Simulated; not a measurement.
# VCu3O4: one candidate structure, part 3 of 3

Where does VCu3O4 go from the start given, Tl3VS4 type (I-43m, No. 217)?

DFT PBE, scalar-relativistic, plane waves, PAW. Earlier steps stand in the parts before.

### Step 4. Full relaxation

File input.yaml:

```yaml
crystal:
  lattice:
    - [-2.7765333142, 2.7765333142, 2.7765333142]
    - [2.7765333142, -2.7765333142, 2.7765333142]
    - [2.7765333142, 2.7765333142, -2.7765333142]
  atoms:
    - { symbol: V, position: [0.0, 0.0, 0.0] }
    - { symbol: Cu, position: [0.0, 0.5, 0.5] }
    - { symbol: Cu, position: [0.5, 0.0, 0.5] }
    - { symbol: Cu, position: [0.5, 0.5, 0.0] }
    - { symbol: O, position: [0.3658315567, 0.3658315567, 0.3658315567] }
    - { symbol: O, position: [0.6341684433, 0.0, 0.0] }
    - { symbol: O, position: [0.0, 0.0, 0.6341684433] }
    - { symbol: O, position: [0.0, 0.6341684433, 0.0] }
basis:
  ecutwfc: 420
kpoints:
  mp_grid: { grid: [10, 10, 10] }
hamiltonian:
  xc: pbe
scf:
  occupations: { method: gaussian, width: 0.1 }
output:
  forces: true
  stress: true
  eigenvalues: true
  write_density: true
  write_potential: true
  elf: true
  volumetric_format: npy
relax:
  adjacent_minimum: "off"
  f_tol: 0.01
  max_steps: 80
  cell: { stress_tol: 0.05 }
```

Run with:

```
$ dft run input.yaml --threads 1 --pin off --max-ram 2560MiB --backend cpu --events-out ev --progress --plain --runs-dir out
```

What it wrote:

```text
Warning: RAYON_NUM_THREADS=1 ignored (pool sized by the plan → 1); use --threads N
Engine: dft, aarch64-unknown-linux-gnu
Pseudopotentials: kind: paw
Pseudopotential: V, paw, valence charge 13, recommended cutoff 420 eV (normal), V.paw
Pseudopotential: Cu, paw, valence charge 19, recommended cutoff 420 eV (normal), Cu.paw
Pseudopotential: O, paw, valence charge 6, recommended cutoff 420 eV (normal), O.paw
Functional definition: PBE
  parameter kappa = 0.804
  parameter beta = 0.06672455060314922
  exchange = pbe_x(kappa = kappa, mu = beta*pi^2/3)
  correlation = pbe_c(beta = beta)
Crystal: 8 atoms, lattice volume = 85.619 Å³
Basis set: ecut = 420 eV, 1721 PW (Γ), exchange–correlation on 72×72×72 points (8 copies of the dense FFT grid, shifted against one another)
Bands: 57, of which v1, the nominal top of the filled ones, is band 47 counted from 1 (46 counted from 0)
Symmetry: 24 space group operations
Space group: I-43m (ITA 217), of the structure as read, at distance tolerance 4.4e-5 Å
k-points: 47 of 1000 (time reversal used)
Non-local potential: V, projectors of the file, l = 0: 3, l = 1: 2, l = 2: 3, l = 3: 1
Non-local potential: Cu, projectors of the file, l = 0: 3, l = 1: 2, l = 2: 3, l = 3: 1
Non-local potential: O, projectors of the file, l = 0: 2, l = 1: 2, l = 2: 1
PAW form: soft (Blöchl's): semilocal exchange-correlation on the pseudo side does not see the compensation charge
PAW one-centre angular grid: V, 590 points (default); XC on 64 Gauss nodes
PAW one-centre angular grid: Cu, 590 points (default); XC on 64 Gauss nodes
PAW one-centre angular grid: O, 110 points (default); XC on 64 Gauss nodes
Initial density: superposition of atomic densities (neutral atoms: chi_scale 0, normalization atom), corrected by the library's trained network
Initial wavefunctions: pseudopotential atomic-orbital guess
Functional: x = pbe(κ = 0.804, μ = 0.2195149727645171), c = pbe(β = 0.06672455060314922)
SCF iter   1: F=—  HF=-25055.224853 eV  |F-HF|=—  |Δ(HF+E_count)|=         —  Δρ=1.22e-2  dr2=1.59e-1  ethr=1.77e-3  ⟨swp⟩=5.1  Hψ=8574  notcnv=0  defer=1
preconditioner: auto → Resta (q_TF=auto, 2.771 Å⁻¹)  ε∞=14.5  [insulator: Δε(μ)=0.141 eV  Ē_g=8.599 eV  σ=0.100 eV  W_gap=0.61  n_scr=18 (ndim 8)  ℏωp=31.6 eV  f_vac=0.000  D(μ)=0.17/eV (n_scr^D=0)  ε∞_Penn≈14.5]
SCF iter   2: F=—  HF=-25055.208640 eV  |F-HF|=—  |Δ(HF+E_count)|=   1.62e-2  Δρ=5.27e-3  dr2=4.21e-2  ethr=1.69e-4  ⟨swp⟩=2.0  Hψ=3199  notcnv=0  defer=1
SCF iter   3: F=—  HF=-25055.202913 eV  |F-HF|=—  |Δ(HF+E_count)|=   5.73e-3  Δρ=2.62e-3  dr2=7.54e-3  ethr=4.48e-5  ⟨swp⟩=2.6  Hψ=3830  notcnv=0  defer=1
SCF iter   4: F=—  HF=-25055.201824 eV  |F-HF|=—  |Δ(HF+E_count)|=   1.09e-3  Δρ=7.89e-4  dr2=5.08e-4  ethr=8.02e-6  ⟨swp⟩=2.0  Hψ=3261  notcnv=0  defer=1
SCF iter   5: F=—  HF=-25055.201778 eV  |F-HF|=—  |Δ(HF+E_count)|=   4.56e-5  Δρ=1.51e-4  dr2=2.29e-5  ethr=5.40e-7  ⟨swp⟩=2.0  Hψ=4154  notcnv=0  defer=1
SCF iter   6: F=—  HF=-25055.201766 eV  |F-HF|=—  |Δ(HF+E_count)|=   1.25e-5  Δρ=4.95e-5  dr2=2.67e-6  ethr=2.44e-8  ⟨swp⟩=2.3  Hψ=3866  notcnv=0  defer=1
SCF iter   7: F=—  HF=-25055.201766 eV  |F-HF|=—  |Δ(HF+E_count)|=   7.12e-7  Δρ=2.44e-5  dr2=4.70e-7  ethr=2.84e-9  ⟨swp⟩=2.9  Hψ=4607  notcnv=0  defer=1
SCF iter   8: F=-25055.201766 eV  HF=-25055.201766 eV  |F-HF|=1.19e-8  |Δ(HF+E_count)|=   3.80e-8  Δρ=5.54e-6  dr2=2.97e-8  ethr=1.06e-10  ⟨swp⟩=11.2  Hψ=17256  notcnv=0
SCF 1 converged in 8 iterations: F = -25055.201766 eV  dr2 = 2.97e-8
relax step   1: F+E_penalty+E_count = -25055.20176645 eV  Δ(F+E_penalty+E_count) = +0.000e0 eV  max|allowed force component| = 3.034e-4 eV/Å  Δτ_max = 0.0000 Å  P = -0.086 GPa  Ω = 85.619 Å³  (8 SCF iters, dr2 threshold 1.00e-7 eV, accepted)
Crystal: 8 atoms, lattice volume = 85.568 Å³
Initial density: handed on by an earlier stage of this run
Initial wavefunctions: those handed on with the density
iter 1 solved again at ethr=3.62e-9 eV; its pass at ethr=3.10e-3 eV (dr2=3.40e-6 eV) is discarded
SCF iter   1: F=—  HF=-25055.202001 eV  |F-HF|=—  |Δ(HF+E_count)|=         —  Δρ=7.10e-5  dr2=3.52e-6  ethr=3.62e-9  ⟨swp⟩=2.0  Hψ=10286  notcnv=0
preconditioner: auto → Resta (q_TF=auto, 2.771 Å⁻¹)  ε∞=14.8  [insulator: Δε(μ)=0.138 eV  Ē_g=8.522 eV  σ=0.100 eV  W_gap=0.67  n_scr=18 (ndim 8)  ℏωp=31.6 eV  f_vac=0.000  D(μ)=0.33/eV (n_scr^D=0)  ε∞_Penn≈14.8]
SCF iter   2: F=—  HF=-25055.201988 eV  |F-HF|=—  |Δ(HF+E_count)|=   1.27e-5  Δρ=3.55e-5  dr2=1.05e-6  ethr=3.62e-9  ⟨swp⟩=1.0  Hψ=2679  notcnv=0
SCF iter   3: F=—  HF=-25055.201988 eV  |F-HF|=—  |Δ(HF+E_count)|=   1.36e-7  Δρ=8.26e-6  dr2=4.88e-8  ethr=1.12e-9  ⟨swp⟩=2.1  Hψ=3116  notcnv=0
iter 4 did not close the SCF: its close was put off for the readings that it lacked (scf_convergence_deferred on its scf_iter line)
SCF iter   4: F=-25055.201988 eV  HF=-25055.201988 eV  |F-HF|=9.86e-10  |Δ(HF+E_count)|=   2.30e-9  Δρ=3.68e-6  dr2=7.41e-9  ethr=5.19e-11  ⟨swp⟩=2.0  Hψ=3402  notcnv=0
iter 5 did not close the SCF: its close was put off for the readings that it lacked (scf_convergence_deferred on its scf_iter line)
SCF iter   5: F=-25055.201988 eV  HF=-25055.201988 eV  |F-HF|=1.24e-10  |Δ(HF+E_count)|=   1.58e-9  Δρ=9.43e-7  dr2=5.37e-10  ethr=7.88e-12  ⟨swp⟩=2.0  Hψ=3826  notcnv=0
SCF iter   6: F=-25055.201988 eV  HF=-25055.201988 eV  |F-HF|=4.37e-11  |Δ(HF+E_count)|=  2.36e-10  Δρ=2.39e-7  dr2=5.54e-11  ethr=1.00e-12  ⟨swp⟩=4.0  Hψ=13670  notcnv=0
SCF 2 converged in 6 iterations: F = -25055.201988 eV  dr2 = 5.54e-11
relax step   2: F+E_penalty+E_count = -25055.20198811 eV  Δ(F+E_penalty+E_count) = -2.217e-4 eV  max|allowed force component| = 8.387e-4 eV/Å  Δτ_max = 0.0003 Å  P = -0.030 GPa  Ω = 85.568 Å³  energy of the carried Pulay correction = +2.020e-4 eV  (6 SCF iters, dr2 threshold 1.87e-8 eV, accepted)
Initial wavefunctions: pseudopotential atomic-orbital guess (no wavefunctions were taken with the density)
iter 1 solved again at ethr=1.19e-7 eV; its pass at ethr=3.10e-3 eV (dr2=1.12e-4 eV) is discarded
SCF iter   1: F=—  HF=-25055.201781 eV  |F-HF|=—  |Δ(HF+E_count)|=         —  Δρ=5.60e-6  dr2=5.04e-9  ethr=1.19e-7  ⟨swp⟩=3.1  Hψ=15168  notcnv=0
eigensolver tolerance schedule: the retry pair's looser diagonalisation over-reported the residual by 22222.76 of it (diagonalisation noise at 5.88 of the residual, at the tolerance the schedule requests for it); recorded, not acted on — ethr = c·dr2/N_el stays at c = 1.0e-1
SCF iter   2: F=—  HF=-25055.201768 eV  |F-HF|=—  |Δ(HF+E_count)|=   1.31e-5  Δρ=2.99e-6  dr2=2.07e-9  ethr=5.36e-12  ⟨swp⟩=2.7  Hψ=5236  notcnv=0
SCF iter   3: F=—  HF=-25055.201768 eV  |F-HF|=—  |Δ(HF+E_count)|=   1.40e-9  Δρ=9.96e-7  dr2=2.19e-10  ethr=2.20e-12  ⟨swp⟩=2.0  Hψ=4137  notcnv=0
iter 4 did not close the SCF: its close was put off for the readings that it lacked (scf_convergence_deferred on its scf_iter line)
SCF iter   4: F=-25055.201768 eV  HF=-25055.201768 eV  |F-HF|=9.82e-11  |Δ(HF+E_count)|=  1.86e-10  Δρ=3.17e-7  dr2=5.16e-11  ethr=1.00e-12  ⟨swp⟩=2.0  Hψ=3312  notcnv=0
iter 5 did not close the SCF: its close was put off for the readings that it lacked (scf_convergence_deferred on its scf_iter line)
SCF iter   5: F=-25055.201768 eV  HF=-25055.201768 eV  |F-HF|=7.28e-12  |Δ(HF+E_count)|=  1.82e-11  Δρ=6.70e-8  dr2=2.37e-12  ethr=1.00e-12  ⟨swp⟩=1.0  Hψ=2679  notcnv=0
iter 6 did not close the SCF: its close was put off for the readings that it lacked (scf_convergence_deferred on its scf_iter line)
SCF iter   6: F=-25055.201768 eV  HF=-25055.201768 eV  |F-HF|=7.28e-12  |Δ(HF+E_count)|=  7.28e-12  Δρ=2.54e-8  dr2=4.01e-13  ethr=1.00e-12  ⟨swp⟩=1.0  Hψ=2679  notcnv=0
iter 7 did not close the SCF: its close was put off for the readings that it lacked (scf_convergence_deferred on its scf_iter line)
SCF iter   7: F=-25055.201768 eV  HF=-25055.201768 eV  |F-HF|=7.28e-12  |Δ(HF+E_count)|=    0.00e0  Δρ=7.16e-9  dr2=4.88e-14  ethr=1.00e-12  ⟨swp⟩=1.0  Hψ=2679  notcnv=0
SCF iter   8: F=-25055.201768 eV  HF=-25055.201768 eV  |F-HF|=1.09e-11  |Δ(HF+E_count)|=  3.64e-12  Δρ=2.13e-9  dr2=3.90e-15  ethr=1.00e-12  ⟨swp⟩=2.7  Hψ=7778  notcnv=0
SCF 3 converged in 8 iterations: F = -25055.201768 eV  dr2 = 3.90e-15
relax step   3: F+E_penalty+E_count = -25055.20176793 eV  Δ(F+E_penalty+E_count) = +2.202e-4 eV  max|allowed force component| = 8.357e-4 eV/Å  Δτ_max = 0.0000 Å  P = -0.033 GPa  Ω = 85.568 Å³  stress off target by 3.29e-2 GPa  SCF on the basis re-selected at this cell (its energy is not comparable with the rows above)  (8 SCF iters)
basis re-selected at this cell: Δ(F+E_penalty+E_count) = +2.202e-4 eV, ΔP = -0.003 GPa vs the last step (what re-selecting the basis moved, of the pressure what is left beyond the Pulay correction that the steps carried, after the strain that the cell walked since its last selection, with what the two solves' SCF thresholds leave and, on support functions, any second-order correction that the steps lacked; it is no measure of the basis error at this ecutwfc). This SCF's stress stands 3.29e-2 GPa from its target on what of the cell is left free (relax.cell.stress_tol is 5.00e-2 GPa) and its largest allowed force component is 8.36e-4 eV/Å (relax.f_tol is 1.00e-2 eV/Å): within both
SCF converged after 8 iterations
Free energy (F): -25055.201768 eV
Harris-Foulkes:  -25055.201768 eV  (|F-HF|=1.09e-11)
Internal energy: -25055.200095 eV  (E = F + TS)
E sigma→0 (E₀):  -25055.200932 eV
Entropy (-TS):   -0.001672 eV (-0.209 meV/atom)
Fermi energy:    11.697650 eV
--- Per-component energies (eV) ---
  E_band       = -1463.114701
  E_kinetic    = 1931.140110
  E_local      = -16154.445441  (includes V_loc(G=0)·N_el)
  E_nonlocal   = 1367.967278
  E_hartree    = 7022.784588
  E_xc         = -684.547625
  E_vxc        = -875.656523  (∫ρ·V_xc dr)
  E_paw        = -6776.896343  (= ΣΔE_a)
  E_vpaw       = -1777.700145  (= ΣTr[D̂ρ^β])
  E_aug_tail   = 0.010847  (compensation charges beyond the density's cutoff)
  E_ewald      = -11761.213509
  E_smearing   = -0.001672  (= −TS)
  E_closure    = 0.000000  (closes the sum)
  Σ components = -25055.201768   (vs F -25055.201768, Δ=0.00e0)
--- Forces (eV/Å), atoms counted from 1 ---
  atom   1  V      0.00000000     0.00000000     0.00000000
  atom   2  Cu     0.00000000    -0.00000000     0.00000000
  atom   3  Cu    -0.00000000     0.00000000    -0.00000000
  atom   4  Cu    -0.00000000     0.00000000     0.00000000
  atom   5  O      0.00083571     0.00083571     0.00083571
  atom   6  O      0.00083571    -0.00083571    -0.00083571
  atom   7  O     -0.00083571    -0.00083571     0.00083571
  atom   8  O     -0.00083571     0.00083571    -0.00083571
  max |Σ_I F_I| component: 5.23e-17 eV/Å
--- Stress (GPa, compression-positive) ---
       -0.032906      -0.000000       0.000000
       -0.000000      -0.032906       0.000000
        0.000000       0.000000      -0.032906
  P = ⅓ Tr σ = -0.0329 GPa (-0.329 kbar)
--- Band table (eV; the first three rows and the last of 47) ---
  k-point 0: bands = ["-99.3004", "-99.2983", "-99.2983", "-56.7388", "-56.7388", "-56.7388", "-56.7186", "-56.7186", "-56.7186", "-56.7162", "-56.7162", "-56.7162", "-53.9493", "-27.8963", "-27.8963", "-27.8963", "-7.6978", "-6.5664", "-6.5664", "-6.5664", "6.3951", "6.3951", "6.4722", "6.4722", "6.4722", "6.9892", "7.0111", "7.0111", "7.0111", "7.3339", "7.3339", "7.3339", "9.6315", "9.6315", "10.5423", "10.5423", "10.5423", "10.6401", "10.6401", "10.6401", "10.6457", "10.9894", "10.9894", "10.9894", "11.2073", "11.2073", "11.2408", "11.6244", "13.2499", "13.2499", "14.0175", "14.0175", "14.0175", "17.2184", "17.2184", "19.3484", "19.3484"]
  k-point 1: bands = ["-99.3004", "-99.2983", "-99.2982", "-56.7388", "-56.7383", "-56.7383", "-56.7189", "-56.7189", "-56.7185", "-56.7164", "-56.7164", "-56.7162", "-53.9492", "-27.8965", "-27.8964", "-27.8963", "-7.6652", "-6.5789", "-6.5732", "-6.5683", "6.1917", "6.2346", "6.3107", "6.4061", "6.4422", "6.9582", "7.0475", "7.0632", "7.1640", "7.3538", "7.4233", "7.5365", "9.6625", "9.6737", "10.4970", "10.5081", "10.5265", "10.6280", "10.6545", "10.6583", "10.6816", "10.9633", "10.9654", "10.9915", "11.2154", "11.2267", "11.2474", "11.7625", "13.2357", "13.2431", "14.0136", "14.0730", "14.1733", "17.0851", "17.1634", "19.2020", "19.4772"]
  k-point 2: bands = ["-99.3002", "-99.2984", "-99.2982", "-56.7388", "-56.7368", "-56.7368", "-56.7201", "-56.7201", "-56.7183", "-56.7167", "-56.7166", "-56.7164", "-53.9492", "-27.8971", "-27.8966", "-27.8964", "-7.5728", "-6.6215", "-6.5887", "-6.5734", "5.7687", "5.8950", "6.1553", "6.2628", "6.3594", "6.9640", "7.0961", "7.1600", "7.3793", "7.4264", "7.6081", "7.7711", "9.7338", "9.7886", "10.3975", "10.4714", "10.5020", "10.5852", "10.6749", "10.6812", "10.7416", "10.9135", "10.9165", "10.9910", "11.2060", "11.2523", "11.3309", "12.1737", "13.2004", "13.2234", "14.0047", "14.2167", "14.5465", "16.7397", "17.0004", "18.9098", "19.8305"]
  k-point 46: bands = ["-99.2997", "-99.2997", "-99.2977", "-56.7389", "-56.7389", "-56.7389", "-56.7177", "-56.7177", "-56.7177", "-56.7169", "-56.7169", "-56.7169", "-53.9492", "-27.8979", "-27.8979", "-27.8979", "-6.7976", "-6.7976", "-6.7976", "-6.7169", "4.3398", "4.3398", "5.5444", "5.5444", "5.5444", "6.1926", "7.8553", "7.8553", "7.8553", "8.4391", "8.4391", "8.4391", "9.5338", "9.5338", "9.7322", "10.8015", "10.8015", "10.8015", "10.9562", "11.1311", "11.1311", "11.1311", "11.2737", "11.2737", "11.2981", "11.2981", "11.2981", "12.8580", "12.8580", "15.0116", "15.0116", "15.0116", "16.9674", "16.9674", "16.9689", "16.9689", "16.9689"]
--- Relaxed structure (2 steps of the walk, 2 accepted, 1 SCFs on fresh bases) ---
  F+E_penalty+E_count = -25055.20176793 eV   max|allowed force component| = 8.357e-4 eV/Å   (the final SCF, on the basis selected at the relaxed cell)
  cell:  # Å, volume = 85.5680 Å³
    - [-2.775985043717313, 2.775985043717313, 2.775985043717313]
    - [2.775985043717313, -2.775985043717313, 2.775985043717313]
    - [2.775985043717313, 2.775985043717313, -2.775985043717313]
  atoms:
    - { symbol: V, position: [-6.101370676320441e-22, 8.815078711552641e-35, -6.101370676319357e-22] }
    - { symbol: Cu, position: [-6.101370676320816e-22, 0.49999999999999994, 0.49999999999999994] }
    - { symbol: Cu, position: [0.49999999999999994, 1.4869296498407478e-34, 0.49999999999999994] }
    - { symbol: Cu, position: [0.49999999999999994, 0.49999999999999994, -6.101370676319514e-22] }
    - { symbol: O, position: [0.3659003569861447, 0.3659003569861447, 0.3659003569861447] }
    - { symbol: O, position: [0.6340996430138551, 0.0, 0.0] }
    - { symbol: O, position: [0.0, 0.0, 0.6340996430138551] }
    - { symbol: O, position: [0.0, 0.6340996430138551, 0.0] }
```

Wall time 94 s (1 thread of Arm Neoverse V1, shared host); peak memory 0.47 GiB.

Step by step:

```csv
step,E - E(step 1) (eV/cell),largest force component (eV/Å),pressure (GPa),volume (Å³)
1,0.0000,0.0003,-0.09,85.62
2,-0.0002,0.0008,-0.03,85.57
3,0.0000,0.0008,-0.03,85.57
```

Step 1 is the start. Step 3 repeats the geometry before it on a plane-wave basis chosen anew for that cell, so its energy need not be comparable with the rows above.

Lengths and angles in the start's conventional setting:

|  | before | after | change |
| --- | --- | --- | --- |
| a (Å) | 5.553 | 5.552 | 0.0 % |
| b (Å) | 5.553 | 5.552 | 0.0 % |
| c (Å) | 5.553 | 5.552 | 0.0 % |
| volume (Å³/atom) | 10.70 | 10.70 | -0.1 % |
| shortest distance (Å) | 1.759 | 1.759 | 0.0 % |
| space group (0.01 Å) | I-43m | I-43m | same |

The run keeps the 24 symmetry operations of the start, so it could not have lowered the symmetry.

Axes a, b and c in the maps are those of this run's conventional cell (a, b, c = 5.552, 5.552, 5.552 Å).

Density in a lattice plane of the grid's cell (edges 5.55 and 5.55 Å, at 0.000 of the third edge), which holds V and Cu.

Ten even steps from ' ' (0.11 e/Å³) to '@' (62.56 e/Å³):
```
....                ..--++--..                ..
                        ..                      
                                                
                                                
                                                
                                                
                                                
..                      ..                      
++--..              ..--++--..              ..--
@@**::              ::**@@**::              ::**
++--..              ..--++--..              ..--
..                      ..                      
                                                
                                                
                                                
                                                
                                                
                        ..                      
....                ..--++--..                ..
::::..              ::**@@**::              ..::
```
Columns run along the first of these edges and rows up along the second, over one cell in 24 and 20 even steps from the bottom left corner. Atoms in the plane (fractional): V at (0.00, 0.00), Cu at (0.50, 0.00), Cu at (0.50, 0.50), Cu at (0.00, 0.50).

ELF in the same plane.

Values, 12 rows by 12 columns:
```
0.72 0.51 0.15 0.22 0.10 0.24 0.44 0.24 0.10 0.22 0.15 0.51
0.15 0.15 0.39 0.34 0.10 0.12 0.16 0.12 0.10 0.34 0.39 0.15
0.14 0.22 0.34 0.22 0.08 0.10 0.12 0.10 0.08 0.22 0.34 0.22
0.11 0.10 0.10 0.08 0.08 0.13 0.16 0.13 0.08 0.08 0.10 0.10
0.44 0.24 0.12 0.10 0.13 0.24 0.44 0.24 0.13 0.10 0.12 0.24
0.91 0.44 0.16 0.12 0.16 0.44 0.91 0.44 0.16 0.12 0.16 0.44
0.44 0.24 0.12 0.10 0.13 0.24 0.44 0.24 0.13 0.10 0.12 0.24
0.11 0.10 0.10 0.08 0.08 0.13 0.16 0.13 0.08 0.08 0.10 0.10
0.14 0.22 0.34 0.23 0.08 0.10 0.12 0.10 0.08 0.22 0.34 0.22
0.15 0.15 0.39 0.34 0.10 0.12 0.16 0.12 0.10 0.34 0.39 0.15
0.72 0.51 0.15 0.22 0.10 0.24 0.44 0.24 0.10 0.22 0.15 0.51
0.64 0.72 0.15 0.14 0.11 0.44 0.91 0.44 0.11 0.14 0.15 0.72
```
Columns run along the first of these edges and rows up along the second, over one cell in 12 and 12 even steps from the bottom left corner. Atoms in the plane (fractional): V at (0.00, 0.00), Cu at (0.50, 0.00), Cu at (0.50, 0.50), Cu at (0.00, 0.50).

Both are smooth fields of the valence electrons: close to the nuclei they are not physical.

Outside the cores ELF peaks at 0.85 in the shell around O, 0.6 Å from O; 0.85 beside O, off the lines to its neighbours, 0.6 Å from O.

### Step 5. Results

What follows sums up all 3 parts. Changes of volume or cell count from the first structure of part 1.

Formation energies count from the elements, computed with the same settings in runs not shown here.

```
                          quantity                                                                      value
               cell (conventional)  a = 5.552 Å, b = 5.552 Å, c = 5.552 Å, α = 90.00°, β = 90.00°, γ = 90.00°
                       space group                                                            I-43m (No. 217)
                            volume                                                              10.70 Å³/atom
                   gap on the mesh                                                               none (metal)
formation energy from the elements                                                             -0.924 eV/atom
```

In words: The space group stayed I-43m, and from the first guess the volume went from 12.91 to 10.70 Å³/atom. With -0.92 eV/atom it lies under the elements, which doesn't yet make it stable against other compounds of them. A spin-polarised run here lost its starting moments, which speaks against magnetism, though one start doesn't rule it out.

Counted by bands, a gap of 0.06 to 0.09 eV stays open on the mesh in 2 runs that read as metallic: the smearing reaches across it.
